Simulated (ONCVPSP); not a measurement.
**An ONCV potential for Cu, from input to tests**

Aim: build the potential from the settings below, then test how well it stands in for the atom: other configurations, scattering, ghost states and the plane-wave cutoff that it needs.

Method: ONCVPSP 4.0.1.1 (patched build), PBEsol, scalar-relativistic.

## Step 1: The atom and the settings

The settings as typed:

| Item | Value |
| --- | --- |
| element | copper (Cu, Z = 29) |
| type | optimised norm-conserving Vanderbilt (ONCV) |
| frozen core | [Ne] |
| valence charge | 19 |
| reference configuration | 3s2 3p6 3d10 4s1 |
| partial waves | 3s+4s: rc 1.00 bohr, ncon 4, nbas 7, qcut 12.7 1/bohr, 2 projectors; 3p: rc 0.95 bohr, ncon 4, nbas 8, qcut 11.8 1/bohr, 3 projectors, debl 2.6 Ha; 3d: rc 0.90 bohr, ncon 3, nbas 8, qcut 19.1 1/bohr, 2 projectors, debl 2.6 Ha; f scattering state at 0.12 Ha: rc 1.05 bohr, ncon 4, nbas 7, qcut 12.3 1/bohr, 2 projectors, debl 2.4 Ha |
| local potential | polynomial inside 0.60 bohr (lpopt 5, dvloc0 0 Ha) |
| core correction | Teter function, fcfact 5.5, rcfact 1.25 |

## Step 2: Generating the potential

Cu.dat reads:

```
# ATOM AND REFERENCE CONFIGURATION
# atsym  z   nc   nv     iexc    psfile
  Cu 29.00    3    4  -116133      upf
#
#   n    l    f
    1    0    2.00
    2    0    2.00
    2    1    6.00
    3    0    2.00
    3    1    6.00
    3    2   10.00
    4    0    1.00
#
# PSEUDOPOTENTIAL AND OPTIMIZATION
# lmax
    3
#
#   l,   rc,      ep,       ncon, nbas, qcut
    0    1.00    0.00    4    7   12.70
    1    0.95    0.00    4    8   11.80
    2    0.90    0.00    3    8   19.10
    3    1.05    0.12    4    7   12.30
#
# LOCAL POTENTIAL
# lloc, lpopt,  rc(5),   dvloc0
    4    5    0.60    0.00
#
# VANDERBILT-KLEINMAN-BYLANDER PROJECTORs
# l, nproj, debl
    0    2    1.40
    1    3    2.60
    2    2    2.60
    3    2    2.40
#
# MODEL CORE CHARGE
# icmod, fcfact, rcfact
    3    5.50    1.25
#
# LOG DERIVATIVE ANALYSIS
# epsh1, epsh2, depsh
   -6.00    5.00    0.04
#
# OUTPUT GRID
# rlmax, drl
    6.00    0.01
#
# TEST CONFIGURATIONS
# ncnf
    4
# nvcnf
#   n    l    f
    4
    3    0    2.00
    3    1    6.00
    3    2   10.00
    4    0    0.00
#
    4
    3    0    2.00
    3    1    6.00
    3    2    9.00
    4    0    0.00
#
    4
    3    0    2.00
    3    1    6.00
    3    2    8.00
    4    0    0.00
#
    4
    3    0    2.00
    3    1    6.00
    3    2    7.00
    4    0    0.00
#
```

Started as:

```bash
oncvpsp.x < Cu.dat > Cu.out
```

The output, Cu.out (without the consistency checks and plot data):

```text
ONCVPSP  (Optimized Norm-Conservinng Vanderbilt PSeudopotential)
scalar-relativistic version 4.0.1.1, modified

#   n    l    f        energy (Ha)
    1    0    2.00    -3.2497347E+02
    2    0    2.00    -3.9007500E+01
    2    1    6.00    -3.3677990E+01
    3    0    2.00    -4.2042910E+00
    3    1    6.00    -2.6459231E+00
    3    2   10.00    -1.8594224E-01
    4    0    1.00    -1.6936025E-01

Reference configufation results
  iterations    41
  all-electron total energy (Ha)   -1.65349048D+03

Begin loop to  construct optimized pseudo wave functions
and semi-local pseudopoentials for all angular momenta

Calculating optimized projector #   1

 for l=   0

    Fraction of norm inside rc  0.863094
    Optimizing pswf for qcut=  12.70 a_B^-1,  ecut=  80.60 Ha
    Residual kinetic energy error=  2.26D-06 Ha

    Energy error per electron        Cutoff
         Ha          eV             Ha
         0.01000     0.27211       46.03
         0.00100     0.02721       58.31
         0.00010     0.00272       67.75
         0.00001     0.00027       75.27

Calculating optimized projector #   2

 for l=   0

    Fraction of norm inside rc  0.022817
    Optimizing pswf for qcut=  12.70 a_B^-1,  ecut=  80.60 Ha
    Residual kinetic energy error=  6.28D-07 Ha

    Energy error per electron        Cutoff
         Ha          eV             Ha
         0.01000     0.27211       28.57
         0.00100     0.02721       47.08
         0.00010     0.00272       60.50
         0.00001     0.00027       70.58

WARNING wellstate: negative energy specified for n= 4 l=  1
WARNING scattering state with energy  0.25000000
WARNING will be used for the first projector

   Wellstate for l =  1  n =  4
     eigenvalue =   0.2500
     asymptotic potential =   0.7500
     half-point radius =  3.5363

   Wellstate for l =  1  n =  5
     eigenvalue =   2.8500
     asymptotic potential =   3.3500
     half-point radius =  2.4961

Calculating optimized projector #   1

 for l=   1

    Fraction of norm inside rc  0.775420
    Optimizing pswf for qcut=  11.81 a_B^-1,  ecut=  69.77 Ha
    Residual kinetic energy error=  3.13D-06 Ha

    Energy error per electron        Cutoff
         Ha          eV             Ha
         0.01000     0.27211       35.73
         0.00100     0.02721       45.01
         0.00010     0.00272       52.43
         0.00001     0.00027       59.30

Calculating optimized projector #   2

 for l=   1

    Fraction of norm inside rc  0.033603
    Optimizing pswf for qcut=  11.81 a_B^-1,  ecut=  69.77 Ha
    Residual kinetic energy error=  1.13D-06 Ha

    Energy error per electron        Cutoff
         Ha          eV             Ha
         0.01000     0.27211       25.38
         0.00100     0.02721       36.18
         0.00010     0.00272       45.08
         0.00001     0.00027       52.14

Calculating optimized projector #   3

 for l=   1

    Fraction of norm inside rc  0.040672
    Optimizing pswf for qcut=  11.81 a_B^-1,  ecut=  69.77 Ha
    Residual kinetic energy error=  5.13D-06 Ha

    Energy error per electron        Cutoff
         Ha          eV             Ha
         0.01000     0.27211       29.74
         0.00100     0.02721       39.60
         0.00010     0.00272       47.64
         0.00001     0.00027       55.94

   Wellstate for l =  2  n =  5
     eigenvalue =   2.4141
     asymptotic potential =   2.9141
     half-point radius =  3.2181

Calculating optimized projector #   1

 for l=   2

    Fraction of norm inside rc  0.526966
    Optimizing pswf for qcut=  19.12 a_B^-1,  ecut= 182.73 Ha
    Residual kinetic energy error=  1.48D-05 Ha

    Energy error per electron        Cutoff
         Ha          eV             Ha
         0.01000     0.27211      103.87
         0.00100     0.02721      126.83
         0.00010     0.00272      147.13
         0.00001     0.00027      395.64

Calculating optimized projector #   2

 for l=   2

    Fraction of norm inside rc  0.055489
    Optimizing pswf for qcut=  19.12 a_B^-1,  ecut= 182.73 Ha
    Residual kinetic energy error=  4.84D-08 Ha

    Energy error per electron        Cutoff
         Ha          eV             Ha
         0.01000     0.27211       89.46
         0.00100     0.02721      116.09
         0.00010     0.00272      137.02
         0.00001     0.00027      154.71

   Wellstate for l =  3  n =  4
     eigenvalue =   0.1200
     asymptotic potential =   0.6200
     half-point radius = 23.5192

   Wellstate for l =  3  n =  5
     eigenvalue =   2.5200
     asymptotic potential =   3.0200
     half-point radius =  3.5832

Calculating optimized projector #   1

 for l=   3

    Fraction of norm inside rc  0.000000
    Optimizing pswf for qcut=  12.30 a_B^-1,  ecut=  75.68 Ha
    Residual kinetic energy error=  3.14D-11 Ha

    Energy error per electron        Cutoff
         Ha          eV             Ha
         0.01000     0.27211        0.18
         0.00100     0.02721        0.35
         0.00010     0.00272        0.70
         0.00001     0.00027        1.66

Calculating optimized projector #   2

 for l=   3

    Fraction of norm inside rc  0.016027
    Optimizing pswf for qcut=  12.30 a_B^-1,  ecut=  75.68 Ha
    Residual kinetic energy error=  3.22D-06 Ha

    Energy error per electron        Cutoff
         Ha          eV             Ha
         0.01000     0.27211       16.41
         0.00100     0.02721       35.94
         0.00010     0.00272       54.89
         0.00001     0.00027       69.36

Construct Vanderbilt / Kleinmman-Bylander projectors

B matrix Hermiticity error, ll=   0
   1   2    4.3955E-04

  Orthonormal projector coefficients  3.2649E+01  4.2088E+00

B matrix Hermiticity error, ll=   1
   1   2    3.4469E-04
   1   3   -8.0838E-04
   2   3    1.0630E-04

  Orthonormal projector coefficients  2.0790E+01  6.5389E+00  1.3325E+00

B matrix Hermiticity error, ll=   2
   1   2   -2.9825E-04

  Orthonormal projector coefficients -1.1185E+01 -2.6086E+00

B matrix Hermiticity error, ll=   3
   1   2    4.5201E-08

  Orthonormal projector coefficients -8.2661E+00 -4.6100E+00

Model core correction analysis
  based on d2Exc/dn_idn_j

d2excae - all-electron derivatives

   -4.240909D-02   -3.944669D-02   -2.751166D-02   -1.532318D-03
   -3.944685D-02   -3.792420D-02   -2.718616D-02   -1.868360D-03
   -2.751200D-02   -2.718637D-02   -2.463616D-02   -7.531538D-03
   -1.532249D-03   -1.868159D-03   -7.528075D-03   -3.748604D-02

d2excps - pseudofunction derivatives with no core correction

   -4.371260D-02   -4.117493D-02   -3.084075D-02   -1.630265D-03
   -4.117500D-02   -3.934076D-02   -3.026688D-02   -1.960923D-03
   -3.084107D-02   -3.026706D-02   -2.645256D-02   -7.673389D-03
   -1.630142D-03   -1.960721D-03   -7.669929D-03   -3.749466D-02

rms 2nd derivative error    1.840553E-03

rmatch, rhocmatch    0.3458   85.3695

Teter function model core charge with specified parameters

d2excps - pseudofunction derivatives with core correction

   -4.101471D-02   -3.920797D-02   -2.950097D-02   -1.484240D-03
   -3.920805D-02   -3.778845D-02   -2.911605D-02   -1.854358D-03
   -2.950123D-02   -2.911623D-02   -2.554114D-02   -7.602289D-03
   -1.484163D-03   -1.854154D-03   -7.598828D-03   -3.748692D-02

rms 2nd derivative error    1.068704E-03

Pseudoatom total energy -196.794533

Diagnostic tests using Vanderbilt-Kleinman-Bylander pseudopotentials
  1 or more projectors used as specified by nproj input data

   l    rcore       rmatch      e in        delta e   norm test  slope test

   0   1.0029254   1.0333764  -4.2042910  -0.0000088   1.0002291   1.0002371
   0   1.0029254   1.0333764  -0.1693602   0.0000086   1.0000957   1.0000815

   1   0.9503571   0.9792120  -2.6459231  -0.0000248   1.0002102   1.0002514
   1   0.9503571   0.9792120   0.2500000   0.0000379   1.0004657   1.0004657
   1   0.9503571   0.9792120   2.8500000   0.0001371   1.0005964   1.0005964

   2   0.9005441   0.9278866  -0.1859422  -0.0000063   1.0001354   1.0001090
   2   0.9005441   0.9278866   2.4140578  -0.0000394   1.0004415   1.0004415

   3   1.0520890   1.0840327   0.1200000   0.0000648   1.0000881   1.0000881
   3   1.0520890   1.0840327   2.5200000   0.0001146   1.0001586   1.0001586

 Testing for bound ghosts
   n   l    E NL Schr. Eq   E Basis Diag.   E Cutoff

   1   0       -4.204300       -4.204251    188.03
   2   0       -0.169352        0.270070    188.03

   2   1       -2.645948       -2.645277    437.74

   3   2       -0.185948       -0.144340    424.15

 Testing for highly-localized positive-energy ghosts
       l    <radius>/rc     E Basis Diag.   E Cutoff

       0        0.828356       22.705560    188.03  WARNING - GHOST(+)

Test configuration 0

   n   l     f        eae           eps        diff
   1   0  2.0000 -324.97347039
   2   0  2.0000  -39.00749990
   2   1  6.0000  -33.67798976
   3   0  2.0000   -4.20429104   -4.20429985   -8.81D-06
   3   1  6.0000   -2.64592314   -2.64594799   -2.48D-05
   3   2 10.0000   -0.18594224   -0.18594850   -6.26D-06
   4   0  1.0000   -0.16936025   -0.16935161    8.64D-06

    Total energies and differences
      AE_ref= -1.65349048D+03  AE_tst= -1.65349048D+03  dif=  0.00D+00
      PS_ref= -1.96794533D+02  PS_tst= -1.96794533D+02  dif= -5.68D-14
      PSP excitation error=  5.68D-14

Test configuration 1

   n   l     f        eae           eps        diff
   1   0  2.0000 -325.28907822
   2   0  2.0000  -39.31314948
   2   1  6.0000  -33.98450218
   3   0  2.0000   -4.51954537   -4.51918408    3.61D-04
   3   1  6.0000   -2.96243084   -2.96210711    3.24D-04
   3   2 10.0000   -0.50135177   -0.50137592   -2.41D-05

    Total energies and differences
      AE_ref= -1.65349048D+03  AE_tst= -1.65319260D+03  dif=  2.98D-01
      PS_ref= -1.96794533D+02  PS_tst= -1.96496705D+02  dif=  2.98D-01
      PSP excitation error=  4.99D-05

Test configuration 2

   n   l     f        eae           eps        diff
   1   0  2.0000 -325.91458699
   2   0  2.0000  -39.95090070
   2   1  6.0000  -34.62084051
   3   0  2.0000   -5.14282741   -5.14292323   -9.58D-05
   3   1  6.0000   -3.58067272   -3.58081687   -1.44D-04
   3   2  9.0000   -1.08797326   -1.08803787   -6.46D-05

    Total energies and differences
      AE_ref= -1.65349048D+03  AE_tst= -1.65240935D+03  dif=  1.08D+00
      PS_ref= -1.96794533D+02  PS_tst= -1.95713345D+02  dif=  1.08D+00
      PSP excitation error= -5.46D-05

Test configuration 3

psatom: WARNING lschvkbb convergence error n,l,iter=   3   2   3
ea(ii),et,emin,emax -1.859485E-01 -2.045433E-01 -2.045433E-01 -2.045433E-01
run_config: WARNING for fully non-local PS atom, stg. 1
 WARNING no output for configuration 4

Test configuration 4

psatom: WARNING lschvkbb convergence error n,l,iter=   3   2   3
ea(ii),et,emin,emax -1.859485E-01 -2.045433E-01 -2.045433E-01 -2.045433E-01
run_config: WARNING for fully non-local PS atom, stg. 1
 WARNING no output for configuration 5
```

Wall time 7.9 s (1 thread of Neoverse-N1, shared host).

The projector energies used in the p channel were -2.646, 0.250, 2.850 Ha; the program set a typed value aside.

All-electron and pseudo partial waves u(r) = r·R(r), from the program's wave files:

```tsv
r (bohr)	3s AE	3s PS
0.053	0.1922	0.0894
0.105	-0.4464	0.1850
0.158	-0.7048	0.2966
0.210	-0.5612	0.4224
0.262	-0.2070	0.5625
0.315	0.2130	0.7139
0.368	0.5974	0.8647
0.420	0.8987	1.0014
0.473	1.1163	1.1189
0.525	1.2475	1.2046
0.578	1.3117	1.2574
0.630	1.3204	1.2736
0.683	1.2892	1.2567
0.735	1.2314	1.2124
0.788	1.1549	1.1459
0.840	1.0701	1.0666
0.893	0.9793	0.9784
0.945	0.8901	0.8899
0.998	0.8018	0.8017
1.050	0.7196	0.7194
1.102	0.6426	0.6425
1.155	0.5703	0.5702
1.208	0.5043	0.5042
1.260	0.4457	0.4456
1.313	0.3919	0.3918
1.365	0.3447	0.3446
```

Densities times 4π (e/bohr³); a dash where the program caps the true core:

```tsv
r (bohr)	pseudo valence	true core	model core
0.053	7.366	–	447.6
0.158	25.14	–	306
0.262	61.31	343.1	140.4
0.368	88.18	58.36	38.91
0.473	85.7	9.004	5.542
0.578	66.38	1.332	0.207
0.683	45.87	0.1947	0.006061
0.788	29.95	0.02834	0.003552
0.893	18.99	0.004132	0.0001643
0.998	11.95	0.0006082	0.0002506
1.102	7.635	9.263e-05	9.389e-06
1.208	4.926	1.364e-05	3.317e-05
1.313	3.274	2.092e-06	0
```

## Step 3: The configuration tests of the same run

2 tests gave no usable energy difference (3s2 3p6 3d8 4s0; 3s2 3p6 3d7 4s0).

Excitation and ionisation energies from 3s2 3p6 3d10 4s1, with the error of the potential.

| valence configuration | charge | ΔE all-electron (eV) | error AE − PS (meV) |
| --- | --- | --- | --- |
| 3s2 3p6 3d10 4s0 | +1 | 8.106 | +1.4 |
| 3s2 3p6 3d9 4s0 | +2 | 29.419 | -1.5 |

## Step 4: Logarithmic derivatives

Taken from the files of the generation run. The phase is arctan(r·R′/R) of the radial function R, unwrapped, with energies in Ha. A pole is an energy at which the radial function vanishes at the test radius. The pseudo phase is shifted by a multiple of π to meet the all-electron one at the reference energy. Levels narrower than the energy grid can be missing from the poles. The last column is the largest difference on the grid between −0.5 and +0.5 Ha.

```tsv
channel	radius (bohr)	reference (Ha)	poles AE	poles PS	window around the reference with phases within 0.05 rad (Ha)	largest difference near zero (rad)
s	1.01	-0.17	-2.19	-2.19	the whole range	0.000
p	0.96	-2.65	0.15	0.15	the whole range	0.000
d	0.91	-0.19	2.91	2.91	the whole range	0.000
f	1.06	0.12	none	none	the whole range	0.000
```

Phases (rad) along the scan:

```tsv
E (Ha)	s AE	s PS	f AE	f PS
-5.96	-0.144	-0.144	1.296	1.296
-5.40	-0.664	-0.664	1.285	1.285
-4.84	-1.022	-1.022	1.274	1.274
-4.28	-1.237	-1.237	1.261	1.261
-3.72	-1.371	-1.371	1.246	1.246
-3.16	-1.463	-1.463	1.230	1.230
-2.60	-1.530	-1.530	1.211	1.211
-2.04	-1.584	-1.584	1.190	1.190
-1.48	-1.629	-1.629	1.164	1.164
-0.92	-1.668	-1.668	1.135	1.135
-0.36	-1.706	-1.706	1.099	1.099
0.20	-1.742	-1.742	1.056	1.056
0.76	-1.778	-1.778	1.002	1.002
1.32	-1.817	-1.817	0.933	0.933
1.88	-1.861	-1.861	0.844	0.844
2.44	-1.910	-1.910	0.723	0.723
3.00	-1.968	-1.969	0.559	0.559
3.56	-2.041	-2.041	0.337	0.337
4.12	-2.134	-2.135	0.052	0.052
4.68	-2.259	-2.261	-0.267	-0.267
```

## Step 5: Convergence and ghost test

From the same output: the cutoffs (Ha) at which the residual kinetic energy of the hardest occupied pseudo-wave falls to 1 and 0.1 mHa per electron are 127 Ha and 147 Ha.

The program's own ghost test: no bound ghost flagged; GHOST(+) flagged for s at 617.8 eV.

Cutoff (Ha) at which the first wave of each channel reaches a given error (Ha per electron):

```tsv
error	s	p	d	f
1.0e-02	46.0	35.7	103.9	0.2
3.2e-03	52.6	40.8	116.0	0.3
1.0e-03	58.3	45.0	126.8	0.3
3.2e-04	63.3	48.9	136.4	0.4
1.0e-04	67.8	52.4	147.1	0.7
3.2e-05	71.8	56.2	158.6	1.1
1.0e-05	75.3	59.3	395.6	1.7
```

## Step 6: Results

| quantity | value |
| --- | --- |
| cutoffs for 1 and 0.1 mHa per electron, occupied waves | 127 Ha and 147 Ha |
| bound ghosts | none found |
| GHOST(+) flags | s at 618 eV |
| largest test error (AE − PS) | -1.5 meV, for 3s2 3p6 3d9 4s0 (2 tests unsolved) |
| largest phase difference near zero energy, channels read | 0.000 rad |
| rms error of d²Exc/dn², without and with the model core | 1.84 and 1.07 mHa |
| projector energies reset by the program | p: -2.646, 0.250, 2.850 Ha |

By total energies transferability is very good where solved: the largest error is 1.5 meV on 29.4 eV, for 3s2 3p6 3d9 4s0. Of the tests 2 gave no usable energy difference, which is a warning in itself. By its cutoff, 127 Ha for the looser tolerance, it is very hard. At the looser tolerance the 3d wave is the slowest; 3s needs 58 Ha. The program's ghost test flags no bound state. Near zero energy the phases of the channels with partial waves agree within 0.001 rad. The program also flags highly localised states, GHOST(+) (s). All of this concerns the isolated atom, not yet a solid.
